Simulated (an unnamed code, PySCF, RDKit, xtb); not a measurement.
# Which structure has the formula SiCBrClF+?, part 2 of 2

Task: start from the formula SiCBrClF+ (charge +1), draw up candidate structures, narrow them down in stages, and characterise the one that lies lowest at 600 K.

xtb, the unnamed code and PySCF; isolated molecules. Earlier steps stand in the parts before.

### 12 Free energies and the winner

Energies in kcal/mol from c099a; G adds the thermal terms to the CCSD(T)/def2-SVP + MP2/def2-TZVPP - MP2/def2-SVP energy. The columns left of the relaxed level are at the tight-binding geometries.

```tsv
label	SMILES	spin	GFN2-xTB	HF/STO-3G	r2SCAN-D4/def2-SVP	B3LYP/6-31G*	HF/def2-SVP	MP2/def2-SVP	CCSD(T)/def2-SVP + MP2/def2-TZVPP - MP2/def2-SVP	G	share at equilibrium	T1
c099a	[F][Si][C]([Cl])[Br] ‡	singlet	0.0	0.0	0.0	0.0	0.0	0.0	0.0	0.0	100.0 %	0.020
c265a	[F][C]([Br])[Si][Cl] ‡	singlet	6.2	-3.9	16.7	8.7	5.3	11.0	12.3	13.9	< 0.1 %	0.019
c985a	[F][C]([Cl])[Si][Br] ‡	singlet	7.0	-8.4	6.5	7.4	3.7	7.8	12.2	14.9	< 0.1 %	0.018
```

‡ marks the bonded skeleton alone, with all bonds drawn single: no Lewis structure was assigned that passes a check against the bond lengths.

Lowest found: c099a, `[F][Si][C]([Cl])[Br]` ‡, a singlet of point group C1. Bond lengths: C1–Br2 1.832 Å, C1–Cl3 1.666 Å, C1–Si5 2.096 Å, F4–Si5 1.599 Å. Angles: Br2–C1–Cl3 119.4°, Br2–C1–Si5 118.8°, Cl3–C1–Si5 121.5°, C1–Si5–F4 93.0°.

```xyz
5

C    -0.7098    0.8538    2.7456
Br    0.0995    1.4378    4.2825
Cl   -0.5166    1.7223    1.3376
F    -3.0611   -0.3581    3.3000
Si   -1.6959   -0.9957    2.7633
```

‡ marks the bonded skeleton alone, with all bonds drawn single: no Lewis structure was assigned that passes a check against the bond lengths.

### 13 Density, orbitals and dipole (PBE0/def2-TZVPD)

The input, input.yaml:

```yaml
crystal:
  periodic: [false, false, false]
  atoms:
    - symbol: C
      position_ang: [-0.709797, 0.853754, 2.745614]
    - symbol: Br
      position_ang: [0.099507, 1.437776, 4.282478]
    - symbol: Cl
      position_ang: [-0.516606, 1.722310, 1.337579]
    - symbol: F
      position_ang: [-3.061140, -0.358080, 3.300033]
    - symbol: Si
      position_ang: [-1.695949, -0.995696, 2.763341]
basis:
  gaussian:
    orbitals: def2-TZVPD
total_charge: 1
magnetization:
  spin_polarized: false
hamiltonian:
  xc: pbe0
output: {forces: true, orbitals: {seedname: orbitals}}
```

Launch:

```sh
dft run input.yaml --threads 1 --pin off --max-ram 2610MiB --events-out events.jsonl --progress --plain --runs-dir runs
```

Output, shortened:

```text
Warning: RAYON_NUM_THREADS=1 ignored (pool sized by the plan → 1); use --threads N
Functional definition: PBE0
  name "PBE0"
[...]
1447 factors; their error is unknown
[...]
mean field -94174.27902048 eV, -3460.8409203838 hartree, gradient 3.4e-5 eV, S^2 0.000000; 0 other end points of the search recorded, 0 dependent functions left out
[...]
reference -94174.27906074 eV, -3460.8409218630 hartree; 40, 40 occupied and 183, 183 virtual orbitals, 1447 factors
Total energy: -94174.27906074 eV, -3460.8409218630 hartree
Atom 0 at    -0.709797     0.853754     2.745614 Å, force     0.207976     0.413747    -0.117847 eV/Å
Atom 1 at     0.099507     1.437776     4.282478 Å, force    -0.294032    -0.216542    -0.604077 eV/Å
Atom 2 at    -0.516606     1.722310     1.337579 Å, force    -0.072602    -0.419724     0.724894 eV/Å
Atom 3 at    -3.061140    -0.358080     3.300033 Å, force     0.545570    -0.216397    -0.213789 eV/Å
Atom 4 at    -1.695949    -0.995696     2.763341 Å, force    -0.386912     0.438916     0.210819 eV/Å
Dipole moment:     0.109419    -0.296767    -0.355574 e Å
```

Run time: 16 s. Hardware: 1 thread of Arm Neoverse V2, shared host; peak memory 0.72 GiB.

### 14 Frequencies after a tight-binding relaxation (GFN2-xTB)

The input, start.xyz:

```xyz
5
c099a
C     -0.709797     0.853754     2.745614
Br     0.099507     1.437776     4.282478
Cl    -0.516606     1.722310     1.337579
F     -3.061140    -0.358080     3.300033
Si    -1.695949    -0.995696     2.763341
```

Launch:

```sh
xtb start.xyz --gfn 2 --ohess tight --chrg 1
```

Output, shortened:

```text
* xtb version 6.7.1
[...]
          :  # basis functions                  38          :
[...]
          :  # electrons                        28          :
[...]
          :  Hamiltonian                  GFN2-xTB          :
[...]
          :  net charge                          1          :
          :  unpaired electrons                  0          :
[...]
   *** convergence criteria satisfied after 17 iterations ***
[...]
   *** GEOMETRY OPTIMIZATION CONVERGED AFTER 9 ITERATIONS ***
[...]
   *** convergence criteria satisfied after 3 iterations ***
[...]
         ::                     SUMMARY                     ::
         :::::::::::::::::::::::::::::::::::::::::::::::::::::
         :: total energy             -16.724471516956 Eh    ::
         :: gradient norm              0.000077237710 Eh/a0 ::
         :: HOMO-LUMO gap              1.322628804129 eV    ::
         ::.................................................::
         :: SCC energy               -16.765853682950 Eh    ::
         :: -> isotropic ES            0.122234095876 Eh    ::
         :: -> anisotropic ES         -0.003194619680 Eh    ::
         :: -> anisotropic XC         -0.011315153967 Eh    ::
         :: -> dispersion             -0.004620676108 Eh    ::
         :: repulsion energy           0.041382165994 Eh    ::
         :: add. restraining           0.000000000000 Eh    ::
         :: total charge               1.000000000000 e     ::
         :::::::::::::::::::::::::::::::::::::::::::::::::::::
[...]
        14        2.0000           -0.6219410             -16.9239 (HOMO)
        15                         -0.5733354             -15.6013 (LUMO)
[...]
     #   Z          covCN         q      C6AA      α(0)
     1   6          2.672     0.057    26.694     8.454
     2  35          1.276     0.152   180.895    21.686
     3  17          1.179     0.204    93.324    14.780
     4   9          0.705    -0.088    10.151     3.762
     5  14          1.695     0.675   172.525    27.923
[...]
          | TOTAL ENERGY              -16.724471516959 Eh   |
          | TOTAL ENTHALPY            -16.708664765733 Eh   |
          | TOTAL FREE ENERGY         -16.749305729486 Eh   |
          | GRADIENT NORM               0.000076858482 Eh/α |
[...]
```

### 15 Electronic excitations (TD-B3LYP/def2-SVPD)

An in-house driver calls PySCF's response routines at TD-B3LYP/def2-SVPD; it has no typed input.

Output:

```text
coarse grid: 30544 points
cycle   1  E = -3460.7577911556  dE = -2.236e-01  |g| = 7.131e-01  |ddm| = 2.934e+00
cycle   2  E = -3460.1532056783  dE =  6.046e-01  |g| = 1.864e+00  |ddm| = 2.231e+00
cycle   3  E = -3460.8806604524  dE = -7.275e-01  |g| = 1.203e-01  |ddm| = 1.456e+00
cycle   4  E = -3460.8820139342  dE = -1.353e-03  |g| = 6.516e-02  |ddm| = 2.341e-01
cycle   5  E = -3460.8827257688  dE = -7.118e-04  |g| = 2.584e-02  |ddm| = 1.121e-01
cycle   6  E = -3460.8829496873  dE = -2.239e-04  |g| = 4.093e-03  |ddm| = 4.279e-02
cycle   7  E = -3460.8829538283  dE = -4.141e-06  |g| = 2.465e-03  |ddm| = 7.366e-03
final grid: 59560 points
cycle   8  E = -3460.8829335943  dE =  5.264e-06  |g| = 5.273e-03  |ddm| = 7.077e-03
cycle   9  E = -3460.8829065907  dE =  2.700e-05  |g| = 1.152e-02  |ddm| = 1.518e-02
cycle  10  E = -3460.8829401805  dE = -3.359e-05  |g| = 9.715e-04  |ddm| = 1.088e-02
cycle  11  E = -3460.8829403797  dE = -1.992e-07  |g| = 4.506e-05  |ddm| = 8.549e-04
cycle  12  E = -3460.8829403803  dE = -5.953e-10  |g| = 8.685e-06  |ddm| = 8.992e-05
converged SCF energy = -3460.8829403803

Static polarisability (au): isotropic 72.666, principal 48.942 80.317 88.740

Singlet excitations
state   eV       nm        f      main configurations
  1   1.9997    620.0   0.00945   H->L 0.98
  2   3.3591    369.1   0.00144   H-1->L 0.98
  3   3.9499    313.9   0.02793   H->L+1 0.92
  4   4.1029    302.2   0.01064   H-3->L 0.87
  5   4.7494    261.1   0.06284   H-2->L 0.77, H-3->L 0.09
  6   5.4339    228.2   0.01642   H->L+2 0.54, H-1->L+1 0.44
  7   5.6491    219.5   0.10693   H-1->L+1 0.48, H->L+2 0.34
  8   5.8868    210.6   0.00514   H-2->L+1 0.98

Triplet excitations (Tamm-Dancoff, eV): 1.3437 2.5890 3.1042
```

The roots found:

```tsv
excited state	energy (eV)	strength
1	2.000	0.0095
2	3.359	0.0014
3	3.950	0.0279
4	4.103	0.0106
5	4.749	0.0628
6	5.434	0.0164
7	5.649	0.1069
8	5.887	0.0051
```

### 16 NMR shieldings (GIAO PBE0/pcSseg-1)

An in-house driver calls PySCF's response routines at GIAO PBE0/pcSseg-1; it has no typed input.

Output:

```text
coarse grid: 30544 points
cycle   1  E = -3460.2850267778  dE = -3.253e-01  |g| = 1.013e+00  |ddm| = 2.546e+00
cycle   2  E = -3459.7868563798  dE =  4.982e-01  |g| = 1.794e+00  |ddm| = 1.798e+00
cycle   3  E = -3460.4091256019  dE = -6.223e-01  |g| = 3.420e-01  |ddm| = 1.297e+00
cycle   4  E = -3460.4259027931  dE = -1.678e-02  |g| = 9.393e-02  |ddm| = 2.754e-01
cycle   5  E = -3460.4266154914  dE = -7.127e-04  |g| = 5.344e-02  |ddm| = 1.255e-01
cycle   6  E = -3460.4273275661  dE = -7.121e-04  |g| = 6.165e-03  |ddm| = 5.381e-02
cycle   7  E = -3460.4273350306  dE = -7.465e-06  |g| = 2.995e-03  |ddm| = 8.411e-03
final grid: 59560 points
cycle   8  E = -3460.4273672436  dE =  3.500e-06  |g| = 4.990e-03  |ddm| = 8.317e-03
cycle   9  E = -3460.4273567221  dE =  1.052e-05  |g| = 8.420e-03  |ddm| = 1.316e-02
cycle  10  E = -3460.4273729725  dE = -1.625e-05  |g| = 4.109e-04  |ddm| = 8.086e-03
cycle  11  E = -3460.4273730133  dE = -4.081e-08  |g| = 1.304e-04  |ddm| = 4.969e-04
cycle  12  E = -3460.4273730174  dE = -4.094e-09  |g| = 1.550e-05  |ddm| = 1.333e-04
cycle  13  E = -3460.4273730175  dE = -8.686e-11  |g| = 4.413e-06  |ddm| = 2.283e-05
converged SCF energy = -3460.4273730175

GIAO shielding tensors (ppm)
atom      isotropic    diamagn.    paramagn.     s11        s22        s33       span
  0 C     -268.887     256.861    -525.748   -682.831   -214.339     90.509    773.340
  1 Br     123.546    3117.856   -2994.310  -1674.033    206.755   1837.917   3511.950
  2 Cl    -214.172    1145.731   -1359.903   -949.715   -399.643    706.843   1656.557
  3 F       66.942     465.221    -398.278   -253.363    222.392    231.797    485.160
  4 Si     289.969     870.963    -580.995      6.970    327.410    535.525    528.555
```

Isotropic shieldings (absolute, not shifts; non-relativistic, which misses 10 ppm and more beside bromine and heavier atoms):

```tsv
atoms	shielding (ppm)
C1	-268.9
Br2	123.5
Cl3	-214.2
F4	66.9
Si5	290.0
```

### 17 One electron fewer at the same geometry (PBE0/def2-TZVPD)

Edit input.yaml of step 13 so:

```diff
@@ -16,7 +16,7 @@
     orbitals: def2-TZVPD
-total_charge: 1
+total_charge: 2
 magnetization:
-  spin_polarized: false
+  spin_polarized: true
+  initial_magnetization: 1
 hamiltonian:
   xc: pbe0
-output: {forces: true, orbitals: {seedname: orbitals}}
```

Launch:

```sh
dft run input.yaml --threads 1 --pin off --max-ram 2610MiB --events-out events.jsonl --progress --plain --runs-dir runs
```

Output:

```text
Warning: RAYON_NUM_THREADS=1 ignored (pool sized by the plan → 1); use --threads N
Functional definition: PBE0
  name "PBE0"
  parameter a = 0.25
  parameter kappa = 0.804
  parameter beta = 0.06672455060314922
  exchange = (1 - a)*pbe_x(kappa = kappa, mu = beta*pi^2/3) + a*exact_x
  correlation = pbe_c(beta = beta)
1447 factors; their error is unknown
mean field evaluation 1: about -94138.6028 eV, gradient 7.4e1 eV
mean field evaluation 2: about -94001.5241 eV, gradient 1.8e2 eV
mean field evaluation 4: about -94151.9454 eV, gradient 3.9e1 eV
mean field evaluation 8: about -94158.8984 eV, gradient 4.8e-1 eV
mean field evaluation 16: about -94159.2610 eV, gradient 3.1e-3 eV
mean field -94159.26098724 eV, -3460.2890178418 hartree, gradient 3.1e-5 eV, S^2 0.763700; 0 other end points of the search recorded, 0 dependent functions left out
reference -94159.26102166 eV, -3460.2890191065 hartree; 40, 39 occupied and 183, 184 virtual orbitals, 1447 factors
Total energy: -94159.26102166 eV, -3460.2890191065 hartree
```

Run time: 26 s. Hardware: 1 thread of Arm Neoverse V2, shared host; peak memory 0.65 GiB.

Difference from the parent: 15.02 eV.

### 18 One electron more at the same geometry (PBE0/def2-TZVPD)

The input, input.yaml:

```yaml
crystal:
  periodic: [false, false, false]
  atoms:
    - {symbol: C, position_ang: [-0.709797, 0.853754, 2.745614]}
    - {symbol: Br, position_ang: [0.099507, 1.437776, 4.282478]}
    - {symbol: Cl, position_ang: [-0.516606, 1.722310, 1.337579]}
    - {symbol: F, position_ang: [-3.061140, -0.358080, 3.300033]}
    - {symbol: Si, position_ang: [-1.695949, -0.995696, 2.763341]}
basis:
  gaussian:
    orbitals: def2-TZVPD
hamiltonian:
  xc: pbe0
magnetization:
  spin_polarized: true
  initial_magnetization: 1
scf:
  lower_state_search: "off"
```

Launch:

```sh
dft run input.yaml --threads 1 --pin off --max-ram 2610MiB --events-out events.jsonl --progress --plain --runs-dir runs
```

Output, shortened:

```text
Warning: RAYON_NUM_THREADS=1 ignored (pool sized by the plan → 1); use --threads N
Functional definition: PBE0
  name "PBE0"
[...]
1447 factors; their error is unknown
[...]
mean field -94182.04128298 eV, -3461.1261782689 hartree, gradient 4.2e-6 eV, S^2 0.758262; 0 other end points of the search recorded, 0 dependent functions left out
reference -94182.04133207 eV, -3461.1261800731 hartree; 41, 40 occupied and 182, 183 virtual orbitals, 1447 factors
Total energy: -94182.04133207 eV, -3461.1261800731 hartree
Checks for a lower state left out: stability, starts, cluster_reference, orbital_swaps, neighbouring_geometries, increment
```

Run time: 17 s. Hardware: 1 thread of Arm Neoverse V2, shared host; peak memory 0.61 GiB.

Parent less the species with the added electron: 7.76 eV.

### 19 The triplet at the same geometry (PBE0/def2-TZVPD)

Edit input.yaml of step 18 so:

```diff
@@ -11,8 +11,7 @@
     orbitals: def2-TZVPD
-hamiltonian:
-  xc: pbe0
+total_charge: 1
 magnetization:
   spin_polarized: true
-  initial_magnetization: 1
-scf:
-  lower_state_search: "off"
+  initial_magnetization: 2
+hamiltonian:
+  xc: {name: PBE0}
```

Launch:

```sh
dft run input.yaml --threads 1 --pin off --max-ram 2610MiB --events-out events.jsonl --progress --plain --runs-dir runs
```

Output:

```text
Warning: RAYON_NUM_THREADS=1 ignored (pool sized by the plan → 1); use --threads N
Functional definition: PBE0
  name "PBE0"
  parameter a = 0.25
  parameter kappa = 0.804
  parameter beta = 0.06672455060314922
  exchange = (1 - a)*pbe_x(kappa = kappa, mu = beta*pi^2/3) + a*exact_x
  correlation = pbe_c(beta = beta)
1447 factors; their error is unknown
mean field evaluation 1: about -94160.5988 eV, gradient 5.5e1 eV
mean field evaluation 2: about -94105.0455 eV, gradient 1.2e2 eV
mean field evaluation 4: about -94171.6476 eV, gradient 1.3e1 eV
mean field evaluation 8: about -94172.4665 eV, gradient 2.2e-1 eV
mean field evaluation 16: about -94172.8280 eV, gradient 3.6e-3 eV
mean field -94172.82800623 eV, -3460.7875965935 hartree, gradient 1.1e-5 eV, S^2 2.017879; 0 other end points of the search recorded, 0 dependent functions left out
reference -94172.82804889 eV, -3460.7875981614 hartree; 41, 39 occupied and 182, 184 virtual orbitals, 1447 factors
Total energy: -94172.82804889 eV, -3460.7875981614 hartree
```

Run time: 27 s. Hardware: 1 thread of Arm Neoverse V2, shared host; peak memory 0.65 GiB.

It lies 1.45 eV above the singlet.

### 20 Results

This closing draws on all 2 parts.

```
                                               quantity                                                                     value
                                 lowest structure found                                       [F][Si][C]([Cl])[Br] ‡, singlet, C1
                                          next finalist                [F][C]([Br])[Si][Cl] ‡, singlet, 13.9 kcal/mol higher in G
              share at equilibrium, among the finalists                                                                   100.0 %
                                                 funnel  28 starts, 17 minima at GFN2-xTB, 13 screening runs, 6 relaxed, 3 ranked
harmonic wavenumbers, lowest and highest (B3LYP/6-31G*)                                                           15 and 932 cm⁻¹
                    rotational constants, same geometry                                            0.07243, 0.04416, 0.02998 cm⁻¹
                          HOMO energy (PBE0/def2-TZVPD)                                                                 -13.02 eV
                          LUMO energy (PBE0/def2-TZVPD)                                                                  -9.58 eV
                        HOMO–LUMO gap (PBE0/def2-TZVPD)                                                                   3.44 eV
                 lowest excitation (TD-B3LYP/def2-SVPD)                                                       2.00 eV (f = 0.009)
           strongest of the states computed, same level                                                       5.65 eV (f = 0.107)
    lowest triplet excitation, same level, Tamm-Dancoff                                                                   1.34 eV
                             vertical ionisation energy                                                                  15.02 eV
         vertical recombination energy (electron added)                                                                   7.76 eV
                          vertical triplet less singlet                                                                  +1.45 eV
```

**Reading.** The lowest structure found is `[F][Si][C]([Cl])[Br]` ‡. The margin of 13.9 kcal/mol over the next finalist is beyond the usual error of the last level; it says nothing of structures that weren't ranked. r2SCAN-D4/def2-SVP, B3LYP/6-31G*, HF/def2-SVP and MP2/def2-SVP already put its bonding pattern lowest among the structures in one piece; GFN2-xTB favours the singlet F/[Si](Br)=[C+]\Cl (c009a, not a finalist); HF/STO-3G favours the singlet [F][C]([Cl])[Si][Br] ‡. The search is not exhaustive (a finite list of starts, one conformer a finalist), so a lower isomer can't be ruled out.

‡ marks the bonded skeleton alone, with all bonds drawn single: no Lewis structure was assigned that passes a check against the bond lengths.
